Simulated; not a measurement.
# LuHf2O2: from a guess to a relaxed structure

Aim: relax a trial structure of LuHf2O2 and see where it ends.

Computed with an electronic-structure code (DFT PBE, scalar-relativistic, plane waves, PAW, unless a step's input says otherwise).

**1. The structure to begin with**

The structure is orthorhombic, space group Cmmm (No. 65). Conventional cell: a = 5.202 Å, b = 6.759 Å, c = 4.401 Å, α = 90.00°, β = 90.00°, γ = 90.00°. Lu (site symmetry mmm) is surrounded by 4 O at 2.41 Å. O (site symmetry 2mm) has 1 O at 1.96 Å and 4 Hf at 1.99 to 2.31 Å and 2 Lu at 2.41 Å as nearest neighbours.

Structure file:

```cif
data_structure
_symmetry_space_group_name_H-M 'P 1'
_symmetry_Int_Tables_number 1
_cell_length_a 4.2647
_cell_length_b 4.2647
_cell_length_c 4.4008
_cell_angle_alpha 90.000
_cell_angle_beta 90.000
_cell_angle_gamma 104.829
_cell_volume 77.37
loop_
_atom_site_label
_atom_site_type_symbol
_atom_site_fract_x
_atom_site_fract_y
_atom_site_fract_z
_atom_site_occupancy
Lu1 Lu 0.50000 0.50000 0.00000 1
Hf1 Hf 0.75650 0.24350 0.50000 1
Hf2 Hf 0.24350 0.75650 0.50000 1
O1 O 0.68851 0.68851 0.50000 1
O2 O 0.31149 0.31149 0.50000 1
```

Recipe of the guess: random cell by space group and Wyckoff sites (Cmmm, No. 65). Its size is a rough estimate.

**2. The guess as it stands, on a coarse mesh**

Contents of input.yaml:

```yaml
crystal:
  lattice:
    - [2.60122331, -3.37950976, 0.0]
    - [2.60122331, 3.37950976, 0.0]
    - [0.0, 0.0, 4.40083226]
  atoms:
    - { symbol: Lu, position: [0.5, 0.5, 0.0] }
    - { symbol: Hf, position: [0.75650397, 0.24349603, 0.5] }
    - { symbol: Hf, position: [0.24349603, 0.75650397, 0.5] }
    - { symbol: O, position: [0.68850681, 0.68850681, 0.5] }
    - { symbol: O, position: [0.31149319, 0.31149319, 0.5] }
basis:
  ecutwfc: 420
kpoints:
  mp_grid: { grid: [4, 4, 4] }
hamiltonian:
  xc: pbe
scf:
  occupations: { method: gaussian, width: 0.1 }
  lower_state_search: "off"
output:
  forces: true
  stress: true
  eigenvalues: true
```

The run is started by

```
$ dft run input.yaml --threads 1 --pin off --max-ram 2560MiB --backend cpu --events-out ev --progress --plain --runs-dir out
```

The log of the run (excerpt; [...] marks lines left out):

```text
[...]
SCF converged after 9 iterations
Free energy (F): -47309.179393 eV
[...]
E sigma→0 (E₀):  -47309.173832 eV
Entropy (-TS):   -0.011122 eV (-2.224 meV/atom)
Fermi energy:    18.746926 eV
[...]
--- Forces (eV/Å), atoms counted from 1 ---
  atom   1  Lu    -0.00000000     0.00000000     0.00000000
  atom   2  Hf     0.00000000    -5.63131616     0.00000000
  atom   3  Hf     0.00000000     5.63131616     0.00000000
  atom   4  O      7.38164906     0.00000000     0.00000000
  atom   5  O     -7.38164906     0.00000000     0.00000000
[...]
--- Stress (GPa, compression-positive) ---
       45.543918       0.000000       0.000000
        0.000000      38.513879       0.000000
        0.000000       0.000000      12.748637
  P = ⅓ Tr σ = 32.2688 GPa (322.688 kbar)
--- Band table (eV; the first three rows and the last of 21) ---
[...]
```

Run time: 6.8 s. Hardware: 1 thread of Intel Xeon Platinum 8259CL at 2.50GHz (Skylake/Cascade Lake), shared host; peak memory 0.47 GiB.

Read-out: pressure 32.3 GPa, largest force 7.38 eV/Å, gap on this mesh none (metal). A cheap, loose relaxation comes first.

**3. A loose first relaxation**

Changes to input.yaml since step 2:

```diff
@@ -24 +24,6 @@
   eigenvalues: true
+relax:
+  adjacent_minimum: "off"
+  f_tol: 0.04
+  max_steps: 70
+  cell: { stress_tol: 0.4 }
```

The run is started by

```
$ dft run input.yaml --threads 1 --pin off --max-ram 2560MiB --backend cpu --events-out ev --progress --plain --runs-dir out
```

The log of the run:

```text
Warning: RAYON_NUM_THREADS=1 ignored (pool sized by the plan → 1); use --threads N
Engine: dft, x86_64-unknown-linux-gnu
Pseudopotentials: kind: paw
Pseudopotential: Lu, paw, valence charge 25, recommended cutoff 420 eV (normal), Lu.paw
Pseudopotential: Hf, paw, valence charge 26, recommended cutoff 420 eV (normal), Hf.paw
Pseudopotential: O, paw, valence charge 6, recommended cutoff 420 eV (normal), O.paw
Functional definition: PBE
  parameter kappa = 0.804
  parameter beta = 0.06672455060314922
  exchange = pbe_x(kappa = kappa, mu = beta*pi^2/3)
  correlation = pbe_c(beta = beta)
Crystal: 5 atoms, lattice volume = 77.374 Å³
Basis set: ecut = 420 eV, 1505 PW (Γ), exchange–correlation on 60×60×60 points (8 copies of the dense FFT grid, shifted against one another)
Bands: 54, of which v1, the nominal top of the filled ones, is band 45 counted from 1 (44 counted from 0)
Symmetry: 8 space group operations
Space group: Cmmm (ITA 65), of the structure as read, at distance tolerance 4.3e-5 Å
k-points: 21 of 64
Non-local potential: Lu, projectors of the file, l = 0: 3, l = 1: 2, l = 2: 2, l = 3: 3
Non-local potential: Hf, projectors of the file, l = 0: 3, l = 1: 2, l = 2: 2, l = 3: 3
Non-local potential: O, projectors of the file, l = 0: 2, l = 1: 2, l = 2: 1
PAW form: soft (Blöchl's): semilocal exchange-correlation on the pseudo side does not see the compensation charge
PAW one-centre angular grid: Lu, 590 points (default); XC on 64 Gauss nodes
PAW one-centre angular grid: Hf, 590 points (default); XC on 64 Gauss nodes
PAW one-centre angular grid: O, 110 points (default); XC on 64 Gauss nodes
Initial density: superposition of atomic densities (neutral atoms: chi_scale 0, normalization atom), corrected by the library's trained network
Initial wavefunctions: pseudopotential atomic-orbital guess
Functional: x = pbe(κ = 0.804, μ = 0.2195149727645171), c = pbe(β = 0.06672455060314922)
SCF iter   1: F=—  HF=-47309.218076 eV  |F-HF|=—  |Δ(HF+E_count)|=         —  Δρ=1.41e-2  dr2=1.19e-1  ethr=1.77e-3  ⟨swp⟩=5.2  Hψ=4658  notcnv=0
preconditioner: auto → LDOS  [metal: Δε(μ)=0.061 eV  Ē_g=16.663 eV  σ=0.100 eV  W_gap=0.32  n_scr=22 (ndim 8)  ℏωp=38.5 eV  f_vac=0.043  D(μ)=1.43/eV (n_scr^D=6)  β→1.0]
SCF iter   2: F=—  HF=-47309.191034 eV  |F-HF|=—  |Δ(HF+E_count)|=   2.70e-2  Δρ=5.44e-3  dr2=4.75e-2  ethr=1.34e-4  ⟨swp⟩=2.9  Hψ=2428  notcnv=0  defer=71
SCF iter   3: F=—  HF=-47309.181753 eV  |F-HF|=—  |Δ(HF+E_count)|=   9.28e-3  Δρ=2.35e-3  dr2=3.28e-3  ethr=5.33e-5  ⟨swp⟩=2.5  Hψ=2032  notcnv=0  defer=71
SCF iter   4: F=—  HF=-47309.180160 eV  |F-HF|=—  |Δ(HF+E_count)|=   1.59e-3  Δρ=1.27e-3  dr2=9.91e-4  ethr=3.69e-6  ⟨swp⟩=3.0  Hψ=3040  notcnv=0  defer=65
SCF iter   5: F=—  HF=-47309.179484 eV  |F-HF|=—  |Δ(HF+E_count)|=   6.76e-4  Δρ=4.24e-4  dr2=1.17e-4  ethr=1.11e-6  ⟨swp⟩=3.0  Hψ=2179  notcnv=0  defer=65
SCF iter   6: F=—  HF=-47309.179426 eV  |F-HF|=—  |Δ(HF+E_count)|=   5.85e-5  Δρ=1.30e-4  dr2=1.16e-5  ethr=1.32e-7  ⟨swp⟩=2.9  Hψ=2080  notcnv=0  defer=65
SCF iter   7: F=—  HF=-47309.179393 eV  |F-HF|=—  |Δ(HF+E_count)|=   3.33e-5  Δρ=5.20e-5  dr2=1.94e-6  ethr=1.30e-8  ⟨swp⟩=2.5  Hψ=2166  notcnv=0  defer=65
SCF iter   8: F=—  HF=-47309.179393 eV  |F-HF|=—  |Δ(HF+E_count)|=   3.89e-7  Δρ=1.45e-5  dr2=1.75e-7  ethr=2.18e-9  ⟨swp⟩=2.1  Hψ=1984  notcnv=0  defer=65
SCF iter   9: F=-47309.179393 eV  HF=-47309.179393 eV  |F-HF|=1.48e-9  |Δ(HF+E_count)|=   4.53e-8  Δρ=4.35e-6  dr2=1.23e-8  ethr=1.12e-10  ⟨swp⟩=13.5  Hψ=7120  notcnv=0
SCF 1 converged in 9 iterations: F = -47309.179393 eV  dr2 = 1.23e-8
relax step   1: F+E_penalty+E_count = -47309.17939297 eV  Δ(F+E_penalty+E_count) = +0.000e0 eV  max|allowed force component| = 7.382e0 eV/Å  Δτ_max = 0.0000 Å  P = +32.269 GPa  Ω = 77.374 Å³  (9 SCF iters, dr2 threshold 1.00e-7 eV, accepted)
[... from here on, the SCF cycles and remarks between the steps are left out ...]
relax step   2: F+E_penalty+E_count = -47311.30901874 eV  Δ(F+E_penalty+E_count) = -2.130e0 eV  max|allowed force component| = 2.441e0 eV/Å  Δτ_max = 0.1003 Å  P = +8.311 GPa  Ω = 83.886 Å³  energy of the carried Pulay correction = -1.382e-2 eV  (8 SCF iters, dr2 threshold 5.00e-7 eV, accepted)
relax step   3: F+E_penalty+E_count = -47311.89538693 eV  Δ(F+E_penalty+E_count) = -5.864e-1 eV  max|allowed force component| = 7.095e-1 eV/Å  Δτ_max = 0.1100 Å  P = +0.309 GPa  Ω = 85.979 Å³  energy of the carried Pulay correction = -1.803e-2 eV  (8 SCF iters, dr2 threshold 5.00e-7 eV, accepted)
relax step   4: F+E_penalty+E_count = -47311.97230840 eV  Δ(F+E_penalty+E_count) = -7.692e-2 eV  max|allowed force component| = 2.234e-1 eV/Å  Δτ_max = 0.0589 Å  P = -0.872 GPa  Ω = 86.494 Å³  energy of the carried Pulay correction = -1.905e-2 eV  (7 SCF iters, dr2 threshold 5.00e-7 eV, accepted)
relax step   5: F+E_penalty+E_count = -47311.99165165 eV  Δ(F+E_penalty+E_count) = -1.934e-2 eV  max|allowed force component| = 2.765e-1 eV/Å  Δτ_max = 0.0078 Å  P = -0.191 GPa  Ω = 85.682 Å³  energy of the carried Pulay correction = -1.744e-2 eV  (7 SCF iters, dr2 threshold 5.00e-7 eV, accepted)
relax step   6: F+E_penalty+E_count = -47312.04352357 eV  Δ(F+E_penalty+E_count) = -5.187e-2 eV  max|allowed force component| = 2.643e-1 eV/Å  Δτ_max = 0.0268 Å  P = +1.137 GPa  Ω = 83.598 Å³  energy of the carried Pulay correction = -1.323e-2 eV  (7 SCF iters, dr2 threshold 5.00e-7 eV, accepted)
relax step   7: F+E_penalty+E_count = -47312.09557496 eV  Δ(F+E_penalty+E_count) = -5.205e-2 eV  max|allowed force component| = 2.523e-1 eV/Å  Δτ_max = 0.0374 Å  P = +2.657 GPa  Ω = 81.837 Å³  energy of the carried Pulay correction = -9.594e-3 eV  (10 SCF iters, dr2 threshold 5.00e-7 eV, accepted)
relax step   8: F+E_penalty+E_count = -47312.12875838 eV  Δ(F+E_penalty+E_count) = -3.318e-2 eV  max|allowed force component| = 9.556e-2 eV/Å  Δτ_max = 0.0199 Å  P = +1.526 GPa  Ω = 82.285 Å³  energy of the carried Pulay correction = -1.053e-2 eV  (8 SCF iters, dr2 threshold 5.00e-7 eV, accepted)
relax step   9: F+E_penalty+E_count = -47312.13365332 eV  Δ(F+E_penalty+E_count) = -4.895e-3 eV  max|allowed force component| = 3.951e-2 eV/Å  Δτ_max = 0.0190 Å  P = -0.957 GPa  Ω = 83.799 Å³  energy of the carried Pulay correction = -1.364e-2 eV  (9 SCF iters, dr2 threshold 5.00e-7 eV, accepted)
relax step  10: F+E_penalty+E_count = -47312.13786600 eV  Δ(F+E_penalty+E_count) = -4.213e-3 eV  max|allowed force component| = 3.587e-2 eV/Å  Δτ_max = 0.0075 Å  P = -0.045 GPa  Ω = 83.167 Å³  energy of the carried Pulay correction = -1.235e-2 eV  (8 SCF iters, dr2 threshold 5.00e-7 eV, accepted)
relax step  11: F+E_penalty+E_count = -47312.21702537 eV  Δ(F+E_penalty+E_count) = -7.916e-2 eV  max|allowed force component| = 2.800e-2 eV/Å  Δτ_max = 0.0000 Å  P = +1.137 GPa  Ω = 83.167 Å³  stress off target by 2.01e0 GPa  SCF on the basis re-selected at this cell (its energy is not comparable with the rows above)  (9 SCF iters)
relax step  12: F+E_penalty+E_count = -47312.26656195 eV  Δ(F+E_penalty+E_count) = -4.954e-2 eV  max|allowed force component| = 2.530e-1 eV/Å  Δτ_max = 0.0583 Å  P = +2.792 GPa  Ω = 83.011 Å³  energy of the carried Pulay correction = +5.882e-4 eV  (10 SCF iters, dr2 threshold 5.00e-7 eV, accepted)
relax step  13: F+E_penalty+E_count = -47312.48075904 eV  Δ(F+E_penalty+E_count) = -2.142e-1 eV  max|allowed force component| = 6.515e-1 eV/Å  Δτ_max = 0.0588 Å  P = +4.087 GPa  Ω = 83.788 Å³  energy of the carried Pulay correction = -8.294e-4 eV  (8 SCF iters, dr2 threshold 5.00e-7 eV, accepted)
relax step  14: F+E_penalty+E_count = -47312.78168971 eV  Δ(F+E_penalty+E_count) = -3.009e-1 eV  max|allowed force component| = 9.710e-1 eV/Å  Δτ_max = 0.0461 Å  P = +4.295 GPa  Ω = 84.903 Å³  energy of the carried Pulay correction = -3.201e-3 eV  (9 SCF iters, dr2 threshold 5.00e-7 eV, accepted)
relax step  15: F+E_penalty+E_count = -47313.05394863 eV  Δ(F+E_penalty+E_count) = -2.723e-1 eV  max|allowed force component| = 9.745e-1 eV/Å  Δτ_max = 0.0434 Å  P = +4.141 GPa  Ω = 86.185 Å³  energy of the carried Pulay correction = -6.303e-3 eV  (9 SCF iters, dr2 threshold 5.00e-7 eV, accepted)
relax step  16: F+E_penalty+E_count = -47313.28658574 eV  Δ(F+E_penalty+E_count) = -2.326e-1 eV  max|allowed force component| = 4.263e-1 eV/Å  Δτ_max = 0.0961 Å  P = -1.213 GPa  Ω = 89.392 Å³  energy of the carried Pulay correction = -1.625e-2 eV  (11 SCF iters, dr2 threshold 5.00e-7 eV, accepted)
relax step  17: F+E_penalty+E_count = -47313.38551056 eV  Δ(F+E_penalty+E_count) = -9.892e-2 eV  max|allowed force component| = 3.634e-1 eV/Å  Δτ_max = 0.0370 Å  P = +0.620 GPa  Ω = 88.796 Å³  energy of the carried Pulay correction = -1.369e-2 eV  (9 SCF iters, dr2 threshold 5.00e-7 eV, accepted)
relax step  18: F+E_penalty+E_count = -47313.43624505 eV  Δ(F+E_penalty+E_count) = -5.073e-2 eV  max|allowed force component| = 1.904e-2 eV/Å  Δτ_max = 0.0368 Å  P = -1.513 GPa  Ω = 89.651 Å³  energy of the carried Pulay correction = -1.641e-2 eV  (10 SCF iters, dr2 threshold 5.00e-7 eV, accepted)
relax step  19: F+E_penalty+E_count = -47313.44952079 eV  Δ(F+E_penalty+E_count) = -1.328e-2 eV  max|allowed force component| = 9.357e-2 eV/Å  Δτ_max = 0.0066 Å  P = -0.093 GPa  Ω = 88.507 Å³  energy of the carried Pulay correction = -1.246e-2 eV  (8 SCF iters, dr2 threshold 5.00e-7 eV, accepted)
relax step  20: F+E_penalty+E_count = -47313.45234209 eV  Δ(F+E_penalty+E_count) = -2.821e-3 eV  max|allowed force component| = 2.916e-2 eV/Å  Δτ_max = 0.0119 Å  P = +0.105 GPa  Ω = 88.175 Å³  energy of the carried Pulay correction = -1.132e-2 eV  (8 SCF iters, dr2 threshold 5.00e-7 eV, accepted)
relax step  21: F+E_penalty+E_count = -47313.79605197 eV  Δ(F+E_penalty+E_count) = -3.437e-1 eV  max|allowed force component| = 3.410e-2 eV/Å  Δτ_max = 0.0000 Å  P = +3.779 GPa  Ω = 88.175 Å³  stress off target by 9.82e0 GPa  SCF on the basis re-selected at this cell (its energy is not comparable with the rows above)  (9 SCF iters)
relax step  22: F+E_penalty+E_count = -47313.90731571 eV  Δ(F+E_penalty+E_count) = -1.113e-1 eV  max|allowed force component| = 4.827e-1 eV/Å  Δτ_max = 0.0487 Å  P = +1.949 GPa  Ω = 89.757 Å³  energy of the carried Pulay correction = -3.105e-3 eV  (9 SCF iters, dr2 threshold 5.00e-7 eV, accepted)
relax step  23: F+E_penalty+E_count = -47313.94922779 eV  Δ(F+E_penalty+E_count) = -4.191e-2 eV  max|allowed force component| = 2.210e-1 eV/Å  Δτ_max = 0.0407 Å  P = -0.195 GPa  Ω = 92.999 Å³  energy of the carried Pulay correction = -9.528e-3 eV  (10 SCF iters, dr2 threshold 5.00e-7 eV, accepted)
relax step  24: F+E_penalty+E_count = -47313.95474379 eV  Δ(F+E_penalty+E_count) = -5.516e-3 eV  max|allowed force component| = 1.365e-1 eV/Å  Δτ_max = 0.0133 Å  P = +0.011 GPa  Ω = 92.295 Å³  energy of the carried Pulay correction = -8.072e-3 eV  (8 SCF iters, dr2 threshold 5.00e-7 eV, accepted)
relax step  25: F+E_penalty+E_count = -47313.95616110 eV  Δ(F+E_penalty+E_count) = -1.417e-3 eV  max|allowed force component| = 1.166e-2 eV/Å  Δτ_max = 0.0056 Å  P = +0.028 GPa  Ω = 92.484 Å³  energy of the carried Pulay correction = -8.476e-3 eV  (8 SCF iters, dr2 threshold 5.00e-7 eV, accepted)
relax step  26: F+E_penalty+E_count = -47313.97340812 eV  Δ(F+E_penalty+E_count) = -1.725e-2 eV  max|allowed force component| = 8.399e-3 eV/Å  Δτ_max = 0.0000 Å  P = +0.292 GPa  Ω = 92.484 Å³  stress off target by 6.31e-1 GPa  SCF on the basis re-selected at this cell (its energy is not comparable with the rows above)  (7 SCF iters)
relax step  27: F+E_penalty+E_count = -47313.97332974 eV  Δ(F+E_penalty+E_count) = +7.838e-5 eV  max|allowed force component| = 9.817e-3 eV/Å  Δτ_max = 0.0044 Å  P = -0.035 GPa  Ω = 92.982 Å³  energy of the carried Pulay correction = -1.001e-3 eV  (7 SCF iters, dr2 threshold 5.00e-7 eV, accepted)
relax step  28: F+E_penalty+E_count = -47313.97432653 eV  Δ(F+E_penalty+E_count) = -9.968e-4 eV  max|allowed force component| = 9.591e-3 eV/Å  Δτ_max = 0.0000 Å  P = -0.031 GPa  Ω = 92.982 Å³  stress off target by 8.63e-2 GPa  SCF on the basis re-selected at this cell (its energy is not comparable with the rows above)  (6 SCF iters)
basis re-selected at this cell: Δ(F+E_penalty+E_count) = -9.968e-4 eV, ΔP = +0.003 GPa vs the last step (what re-selecting the basis moved, of the pressure what is left beyond the Pulay correction that the steps carried, after the strain that the cell walked since its last selection, with what the two solves' SCF thresholds leave and, on support functions, any second-order correction that the steps lacked; it is no measure of the basis error at this ecutwfc). This SCF's stress stands 8.63e-2 GPa from its target on what of the cell is left free (relax.cell.stress_tol is 4.00e-1 GPa) and its largest allowed force component is 9.59e-3 eV/Å (relax.f_tol is 4.00e-2 eV/Å): within both
SCF converged after 6 iterations
Free energy (F): -47313.974327 eV
Harris-Foulkes:  -47313.974327 eV  (|F-HF|=1.34e-9)
Internal energy: -47313.946461 eV  (E = F + TS)
E sigma→0 (E₀):  -47313.960394 eV
Entropy (-TS):   -0.027866 eV (-5.573 meV/atom)
Fermi energy:    15.521345 eV
--- Per-component energies (eV) ---
  E_band       = -124.253288
  E_kinetic    = 1613.358559
  E_local      = -19006.885963  (includes V_loc(G=0)·N_el)
  E_nonlocal   = -1816.610506
  E_hartree    = 8466.048688
  E_xc         = -964.085874
  E_vxc        = -976.631324  (∫ρ·V_xc dr)
  E_paw        = -21544.065813  (= ΣΔE_a)
  E_vpaw       = 3130.414736  (= ΣTr[D̂ρ^β])
  E_aug_tail   = 0.004920  (compensation charges beyond the density's cutoff)
  E_ewald      = -14061.710472
  E_smearing   = -0.027866  (= −TS)
  E_closure    = 0.000000  (closes the sum)
  Σ components = -47313.974327   (vs F -47313.974327, Δ=0.00e0)
--- Forces (eV/Å), atoms counted from 1 ---
  atom   1  Lu     0.00000000     0.00000000    -0.00000000
  atom   2  Hf    -0.00000000     0.00064153    -0.00000000
  atom   3  Hf     0.00000000    -0.00064153     0.00000000
  atom   4  O      0.00959114     0.00000000     0.00000000
  atom   5  O     -0.00959114     0.00000000    -0.00000000
  max |Σ_I F_I| component: 5.55e-17 eV/Å
--- Stress (GPa, compression-positive) ---
       -0.037685       0.000000      -0.000000
        0.000000       0.029795      -0.000000
       -0.000000      -0.000000      -0.086303
  P = ⅓ Tr σ = -0.0314 GPa (-0.314 kbar)
--- Band table (eV; the first three rows and the last of 21) ---
  k-point 0: bands = ["-47.3967", "-47.3785", "-40.9021", "-16.3651", "-16.2070", "-16.1178", "-16.0039", "-15.8092", "-15.7726", "-11.9446", "-11.5783", "-11.5047", "-5.1153", "-4.1157", "2.6518", "2.6557", "2.6578", "2.6626", "2.6642", "2.6675", "2.6713", "2.6742", "2.6771", "2.6872", "2.7117", "2.7139", "2.7143", "2.7316", "7.3997", "8.8979", "9.0104", "9.4379", "9.5685", "9.8582", "10.3801", "10.4062", "10.4161", "10.4443", "10.5108", "10.7004", "11.0557", "11.5460", "13.9695", "14.1745", "14.6762", "14.8803", "16.8838", "17.6930", "18.4330", "18.5399", "19.1709", "19.4363", "19.4614", "19.6817"]
[... 3 lines left out ...]
--- Relaxed structure (24 steps of the walk, 24 accepted, 4 SCFs on fresh bases) ---
  F+E_penalty+E_count = -47313.97432653 eV   max|allowed force component| = 9.591e-3 eV/Å   (the final SCF, on the basis selected at the relaxed cell)
  cell:  # Å, volume = 92.9822 Å³
    - [2.733322893421765, -5.190312369622449, 0.0]
    - [2.733322893421765, 5.190312369622449, 0.0]
    - [0.0, 0.0, 3.2770665868062845]
  atoms:
    - { symbol: Lu, position: [0.49999999999999994, 0.49999999999999994, 0.0] }
    - { symbol: Hf, position: [0.839090763979436, 0.1609092360205639, 0.5000000000000001] }
    - { symbol: Hf, position: [0.16090923602056395, 0.8390907639794359, 0.5000000000000001] }
    - { symbol: O, position: [0.7723044848395018, 0.7723044848395018, 0.5000000000000001] }
    - { symbol: O, position: [0.22769551516049805, 0.22769551516049805, 0.5000000000000001] }
```

Wall time 4.3 min (1 thread of Intel Xeon Platinum 8259CL at 2.50GHz (Skylake/Cascade Lake), shared host); peak memory 0.51 GiB.

Step by step:

```csv
step,E - E(step 1) (eV/cell),largest force component (eV/Å),pressure (GPa),volume (Å³)
1,0.0000,7.3816,32.27,77.37
2,-2.1296,2.4413,8.31,83.89
3,-2.7160,0.7095,0.31,85.98
4,-2.7929,0.2234,-0.87,86.49
5,-2.8123,0.2765,-0.19,85.68
6,-2.8641,0.2643,1.14,83.60
7,-2.9162,0.2523,2.66,81.84
8,-2.9494,0.0956,1.53,82.28
9,-2.9543,0.0395,-0.96,83.80
10,-2.9585,0.0359,-0.04,83.17
11,-3.0376,0.0280,1.14,83.17
12,-3.0872,0.2530,2.79,83.01
13,-3.3014,0.6515,4.09,83.79
14,-3.6023,0.9710,4.30,84.90
15,-3.8746,0.9745,4.14,86.18
16,-4.1072,0.4263,-1.21,89.39
17,-4.2061,0.3634,0.62,88.80
18,-4.2569,0.0190,-1.51,89.65
19,-4.2701,0.0936,-0.09,88.51
20,-4.2729,0.0292,0.10,88.17
21,-4.6167,0.0341,3.78,88.17
22,-4.7279,0.4827,1.95,89.76
23,-4.7698,0.2210,-0.20,93.00
24,-4.7754,0.1365,0.01,92.30
25,-4.7768,0.0117,0.03,92.48
26,-4.7940,0.0084,0.29,92.48
27,-4.7939,0.0098,-0.03,92.98
28,-4.7949,0.0096,-0.03,92.98
```

Step 1 is the start. Steps 11, 21, 26, 28 each repeat the geometry before them on a plane-wave basis chosen anew, so the energy can jump there without any move.

Lengths and angles in the start's conventional setting:

|  | before | after | change |
| --- | --- | --- | --- |
| a (Å) | 5.202 | 5.467 | +5.1 % |
| b (Å) | 6.759 | 10.381 | +53.6 % |
| c (Å) | 4.401 | 3.277 | -25.5 % |
| volume (Å³/atom) | 15.47 | 18.60 | +20.2 % |
| shortest distance (Å) | 1.961 | 2.083 | +6.2 % |
| space group (0.01 Å) | Cmmm | Cmmm | same |

The run keeps the 8 symmetry operations of the start, so it could not have lowered the symmetry.

(Part 1 of 4 ends here.)
